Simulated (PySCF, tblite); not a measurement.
# C5H8GeO: geometry, infrared bands and NMR shifts

Wanted: the infrared bands and NMR shifts of C5H8GeO (`C=C1C[O][GeH2][C]1=C`), by calculation.

The runs use tblite 0.8.0 and PySCF 2.14.0, with density-fitted response routines of our own; the level of theory stands in each step. All values are computed, except where a source is named. Atoms count from 0, in the outputs and in this text.

**1. Starting geometry**

15 atoms, charge 0, multiplicity 1; geometry from: force field or distance geometry start.

Bonds of the start (Å): C0–C1 1.36, C1–C2 1.48, C2–O3 1.37, O3–Ge4 1.82, Ge4–C5 1.95, C5–C6 1.30, C5–C1 1.48, C0–H7 1.11, C0–H8 1.08, C2–H9 1.11, C2–H10 1.14, Ge4–H11 1.53, Ge4–H12 1.53, C6–H13 1.08, C6–H14 1.08.

**2. Geometry optimisation with GFN2-xTB**

Job settings and geometry (Å):

```
{"job": {"kind": "relax", "xc": "GFN2-xTB", "basis": "xTB"}, "charge": 0, "multiplicity": 1}
C      2.061800     0.223900    -0.089400
C      0.759600    -0.148600    -0.181400
C      0.297700    -1.481200    -0.621300
O     -0.632000    -1.984500     0.249300
Ge    -1.776100    -0.614500     0.580600
C     -0.397200     0.708600     0.179700
C     -0.474100     2.007800     0.220800
H      2.314600     1.242400     0.266000
H      2.832800    -0.475800    -0.368200
H      1.186800    -2.146000    -0.712100
H     -0.097000    -1.435700    -1.687900
H     -2.941700    -0.561800    -0.402200
H     -2.127700    -0.471700     2.061700
H     -1.386700     2.506000     0.499700
H      0.375000     2.639200    -0.017200
```

Run with:

```console
> OMP_NUM_THREADS=1 python probes_run.py task.json out
```

One launch serves the whole session: the jobs run in the order shown.

The program printed:

```text
step      E/eV     max force
  0    -563.45759    2.586
  1    -563.58989    1.731
  2    -563.64996    0.484
  3    -563.67114    0.442
  4    -563.70553    0.544
  5    -563.72302    0.460
  6    -563.74180    0.376
  7    -563.75997    0.450
  8    -563.77495    0.279
  9    -563.78437    0.206
 10    -563.78990    0.185
 11    -563.79447    0.201
 12    -563.79956    0.187
 13    -563.80445    0.178
 14    -563.80814    0.171
 15    -563.81143    0.159
 16    -563.81544    0.168
 17    -563.81996    0.175
 18    -563.82424    0.178
 19    -563.82793    0.195
 20    -563.83135    0.158
 21    -563.83485    0.148
 22    -563.83802    0.130
 23    -563.84009    0.089
 24    -563.84133    0.096
 25    -563.84245    0.098
 26    -563.84368    0.099
 27    -563.84494    0.098
 28    -563.84617    0.096
 29    -563.84745    0.107
 30    -563.84894    0.131
 31    -563.85063    0.137
 32    -563.85235    0.120
 33    -563.85378    0.101
 34    -563.85474    0.085
 35    -563.85540    0.053
 36    -563.85589    0.063
 37    -563.85626    0.060
 38    -563.85656    0.045
 39    -563.85681    0.041
 40    -563.85707    0.052
 41    -563.85742    0.075
 42    -563.85785    0.074
 43    -563.85829    0.062
 44    -563.85869    0.055
 45    -563.85903    0.042
 46    -563.85937    0.047
 47    -563.85971    0.052
 48    -563.86006    0.046
 49    -563.86035    0.051
 50    -563.86057    0.045
 51    -563.86074    0.033
 52    -563.86090    0.027
 53    -563.86105    0.030
 54    -563.86118    0.024
 55    -563.86126    0.021
 56    -563.86132    0.021
 57    -563.86140    0.030
 58    -563.86152    0.039
 59    -563.86165    0.039
 60    -563.86177    0.031
 61    -563.86184    0.023
 62    -563.86193    0.022
 63    -563.86203    0.028
 64    -563.86217    0.033
 65    -563.86223    0.024
 66    -563.86229    0.018
 67    -563.86234    0.017
 68    -563.86239    0.023
 69    -563.86243    0.022
 70    -563.86248    0.018
 71    -563.86253    0.019
 72    -563.86259    0.026
 73    -563.86268    0.035
 74    -563.86277    0.030
 75    -563.86284    0.022
 76    -563.86291    0.019
 77    -563.86297    0.021
 78    -563.86305    0.030
 79    -563.86316    0.031
 80    -563.86327    0.028
 81    -563.86337    0.023
 82    -563.86346    0.023
 83    -563.86360    0.035
 84    -563.86383    0.045
 85    -563.86410    0.040
 86    -563.86432    0.032
 87    -563.86445    0.025
 88    -563.86455    0.022
 89    -563.86470    0.031
 90    -563.86489    0.031
 91    -563.86503    0.023
 92    -563.86511    0.020
 93    -563.86518    0.026
 94    -563.86525    0.028
 95    -563.86533    0.025
 96    -563.86539    0.014
 97    -563.86543    0.012
 98    -563.86546    0.014
 99    -563.86550    0.013
100    -563.86552    0.008
```

Step by step: (not every step is listed)

```
step  energy from step 0 (eV)  largest force (eV/Å)
   0                   0.0000                2.5862
   1                  -0.1323                1.7308
   2                  -0.1924                0.4841
   3                  -0.2136                0.4418
   4                  -0.2479                0.5435
   5                  -0.2654                0.4603
   6                  -0.2842                0.3764
   7                  -0.3024                0.4503
   8                  -0.3174                0.2789
  16                  -0.3578                0.1677
  24                  -0.3837                0.0960
  32                  -0.3948                0.1196
  40                  -0.3995                0.0523
  48                  -0.4025                0.0457
  56                  -0.4037                0.0211
  64                  -0.4046                0.0327
  72                  -0.4050                0.0258
  80                  -0.4057                0.0283
  88                  -0.4070                0.0224
  95                  -0.4077                0.0247
  96                  -0.4078                0.0137
  97                  -0.4078                0.0119
  98                  -0.4079                0.0137
  99                  -0.4079                0.0132
 100                  -0.4079                0.0082
```

Distances of close pairs at the start and the end, largest changes first:

```
  bond  before (Å)  after (Å)  change (Å)
 C2–O3       1.370      1.412      +0.043
O3–Ge4       1.815      1.774      -0.042
C2–H10       1.138      1.098      -0.040
 C1–C2       1.477      1.514      +0.036
 C0–H7       1.108      1.076      -0.032
 C5–C6       1.302      1.331      +0.029
 C0–C1       1.358      1.329      -0.028
 C1–C5       1.484      1.464      -0.020
```

The final coordinates are the input of the step that follows.

**3. Infrared spectrum with GFN2-xTB**

Job settings and geometry (Å):

```
{"job": {"kind": "ir", "xc": "GFN2-xTB", "basis": "xTB"}, "charge": 0, "multiplicity": 1}
C      1.996693     0.335238    -0.369486
C      0.750870    -0.103285    -0.218369
C      0.387731    -1.546232    -0.497446
O     -0.904699    -1.903024    -0.053110
Ge    -1.881425    -0.533649     0.510185
C     -0.382441     0.706058     0.233603
C     -0.381602     2.027642     0.390405
H      2.272241     1.356814    -0.176540
H      2.785088    -0.321764    -0.694853
H      1.105960    -2.213463    -0.008089
H      0.447734    -1.727960    -1.578462
H     -3.090926    -0.398143    -0.386072
H     -2.340112    -0.854397     1.911239
H     -1.257958     2.551929     0.731707
H      0.488432     2.632225     0.183375
```

The program printed:

```text
mode    cm-1     km/mol
  1      22.0      0.50
  2      61.0      8.33
  3     239.8      0.37
  4     289.5      6.31
  5     337.3     10.76
  6     341.2     11.90
  7     386.8     22.71
  8     495.8     56.02
  9     522.8     42.67
 10     539.8     36.19
 11     559.0     23.71
 12     588.7     24.80
 13     626.4     14.85
 14     675.1    180.75
 15     742.1      0.16
 16     822.3     25.91
 17     833.5    258.86
 18     877.3      6.09
 19     889.3     43.57
 20     932.7      3.77
 21     981.1      0.49
 22    1056.9     78.03
 23    1103.6     18.32
 24    1205.7      0.74
 25    1221.2      6.63
 26    1308.9      7.67
 27    1386.3      2.08
 28    1421.9      0.56
 29    1473.1      1.82
 30    1639.5      0.10
 31    1676.3      7.63
 32    1892.1    256.81
 33    1940.5    567.02
 34    2878.9     50.95
 35    2919.7     45.43
 36    3072.0     27.70
 37    3110.1     12.48
 38    3112.4     22.55
 39    3136.0     25.80
```

Which atoms move in the most intense modes:

```
cm⁻¹  km/mol                                 atoms
 496    56.0   O3 29 %, C0 13 %, C2 12 %, Ge4 12 %
 675   180.8  H12 23 %, H11 20 %, O3 15 %, C2 11 %
 834   258.9                    H12 38 %, H11 38 %
1057    78.0                      C2 46 %, O3 34 %
1892   256.8                    H11 69 %, H12 30 %
1940   567.0                    H12 69 %, H11 30 %
2879    51.0                     H10 80 %, H9 12 %
2920    45.4                     H9 81 %, H10 14 %
```

**4. Nuclear shieldings: PBE0/pcSseg-1**

Settings changed since step 3:

```diff
@@ -1,2 +1,2 @@
-{"job": {"kind": "ir", "xc": "GFN2-xTB", "basis": "xTB"}, "charge": 0, "multiplicity": 1}
+{"job": {"kind": "nmr", "xc": "PBE0", "basis": "pcSseg-1"}, "charge": 0, "multiplicity": 1}
 C      1.996693     0.335238    -0.369486
```

Level: GIAO PBE0/pcSseg-1 NMR shielding, non-relativistic, gas phase.

The program printed:

```text
coarse grid: 58272 points
cycle   1  E = -2346.5485927792  dE =  3.511e-01  |g| = 1.120e+00  |ddm| = 3.884e+00
cycle   2  E = -2346.3194795358  dE =  2.291e-01  |g| = 1.552e+00  |ddm| = 1.944e+00
cycle   3  E = -2346.6810472769  dE = -3.616e-01  |g| = 2.753e-01  |ddm| = 1.482e+00
cycle   4  E = -2346.6939845086  dE = -1.294e-02  |g| = 7.415e-02  |ddm| = 2.634e-01
cycle   5  E = -2346.6947675848  dE = -7.831e-04  |g| = 1.112e-02  |ddm| = 7.058e-02
cycle   6  E = -2346.6947875590  dE = -1.997e-05  |g| = 4.828e-03  |ddm| = 1.462e-02
cycle   7  E = -2346.6947925263  dE = -4.967e-06  |g| = 1.746e-03  |ddm| = 5.368e-03
final grid: 123264 points
cycle   8  E = -2346.6947773018  dE =  1.919e-06  |g| = 3.294e-03  |ddm| = 5.633e-03
cycle   9  E = -2346.6947697126  dE =  7.589e-06  |g| = 6.383e-03  |ddm| = 9.136e-03
cycle  10  E = -2346.6947800825  dE = -1.037e-05  |g| = 2.027e-04  |ddm| = 5.908e-03
cycle  11  E = -2346.6947800903  dE = -7.834e-09  |g| = 4.420e-05  |ddm| = 2.300e-04
cycle  12  E = -2346.6947800907  dE = -3.579e-10  |g| = 1.329e-05  |ddm| = 4.885e-05
converged SCF energy = -2346.6947800907

GIAO shielding tensors (ppm)
atom      isotropic    diamagn.    paramagn.     s11        s22        s33       span
  0 C       78.584     253.738    -175.154    -27.500     86.845    176.407    203.907
  1 C       31.747     260.336    -228.589    -80.248     37.247    138.243    218.491
  2 C      108.799     240.904    -132.105     68.127    101.087    157.182     89.055
  3 O      331.597     401.058     -69.461    293.383    294.689    406.720    113.337
  4 Ge    1320.675    2754.943   -1434.268   1188.908   1224.868   1548.251    359.343
  5 C       37.439     262.313    -224.874    -64.937     30.278    146.977    211.914
  6 C       57.772     254.002    -196.230    -58.232     61.595    169.952    228.183
  7 H       25.816      32.554      -6.739     23.292     24.419     29.735      6.443
  8 H       26.500      30.452      -3.952     24.124     24.810     30.565      6.441
  9 H       26.629      28.587      -1.958     21.269     26.542     32.075     10.806
 10 H       26.656      28.506      -1.850     21.343     26.428     32.197     10.855
 11 H       26.132      28.245      -2.113     19.629     21.165     37.602     17.973
 12 H       26.140      28.252      -2.112     19.573     21.259     37.588     18.014
 13 H       25.806      30.341      -4.535     22.723     23.717     30.978      8.255
 14 H       24.856      32.364      -7.507     22.252     23.607     28.710      6.458
```

It took 50 s on 1 thread of Arm Neoverse N1, shared host; peak memory 0.97 GiB.

The references, computed at this level on geometries of the same kind, shield at (ppm): 1H TMS 31.72, 13C TMS 186.9, 17O H2O 336.1, 73Ge GeMe4 1331. Their shielding less the atom's gives the shift. The references are single molecules in the gas phase, so shifts against H2O, NH3, PH3, H3PO4 or CFCl3 are not on the usual liquid scales and can be off by tens of ppm. Atoms listed in one row are averaged.

```
   atoms                                                   environment  σ (ppm)  δ (ppm)
      C1                               fully substituted alkene carbon     31.7    155.2
      C5                               fully substituted alkene carbon     37.4    149.5
      C6                                          terminal =CH2 carbon     57.8    129.2
      C0                                          terminal =CH2 carbon     78.6    108.3
      C2                                   allylic sp3 CH2 bonded to O    108.8     78.1
     H14                            hydrogen on a terminal =CH2 carbon    24.86     6.86
     H13                            hydrogen on a terminal =CH2 carbon    25.81     5.91
      H7                            hydrogen on a terminal =CH2 carbon    25.82     5.90
H11, H12  hydrogen on a germanium bonded to C, O, in a 5-membered ring    26.14     5.58
      H8                            hydrogen on a terminal =CH2 carbon    26.50     5.22
 H9, H10                    hydrogen on an allylic sp3 CH2 bonded to O    26.64     5.07
      O3                  oxygen bonded to C, Ge, in a 5-membered ring    331.6      4.5
     Ge4           germanium bonded to C, O, 2 H, in a 5-membered ring     1321       10
```

Charges from the same density, by scheme (e):

```
atoms  Mulliken    IAO  Hirshfeld  ESP fit
   C0     -0.03  -0.32      -0.10    -0.61
   C1     -0.39  -0.01      -0.01     0.28
   C2      0.26  -0.06      -0.01     0.04
   O3     -0.72  -0.63      -0.26    -0.49
  Ge4      0.81   0.85       0.41     0.63
   C5     -0.51  -0.23      -0.09    -0.20
   C6     -0.07  -0.28      -0.09    -0.40
```

Mayer bond orders: C0–C1 1.97, C1–C2 1.02, C2–O3 0.90, O3–Ge4 0.84, Ge4–C5 0.81, C5–C6 1.99, C5–C1 0.97.

Ring of atoms C1, C2, O3, Ge4, C5: NICS(0) -2.8, NICS(1) -2.5, NICS(1)zz -3.4 ppm (means of both faces).

**5. Outcome**

```
                                                              quantity                                   value
                             strongest single infrared mode (GFN2-xTB)                   1940 cm⁻¹, 567 km/mol
                                          zero-point energy (GFN2-xTB)                           67.6 kcal/mol
                                13C shifts against TMS (PBE0/pcSseg-1)    155.2, 149.5, 129.2, 108.3, 78.1 ppm
1H shifts against TMS (PBE0/pcSseg-1, means over atoms taken as alike)  6.86, 5.91, 5.90, 5.58, 5.22, 5.07 ppm
                                17O shifts against H2O (PBE0/pcSseg-1)                                 4.5 ppm
                             73Ge shifts against GeMe4 (PBE0/pcSseg-1)                                  10 ppm
```

**Reading.** The optimisation took 100 steps and gained 0.408 eV; among the close pairs (by a distance rule), C2–O3 changed most, from 1.370 to 1.412 Å. All 39 modes are real, so the xTB geometry is a minimum. The strongest single mode, at 1940 cm⁻¹, moves mainly H12. Unscaled tight-binding wavenumbers are off by several per cent, some by more. Its intensities can rank the bands wrongly. At PBE0/pcSseg-1: The widest tensor belongs to Ge4: span 359 ppm, with a paramagnetic part of -1434 ppm. Spin-orbit coupling is left out, which matters for shieldings and couplings at and beside the heavy atoms.
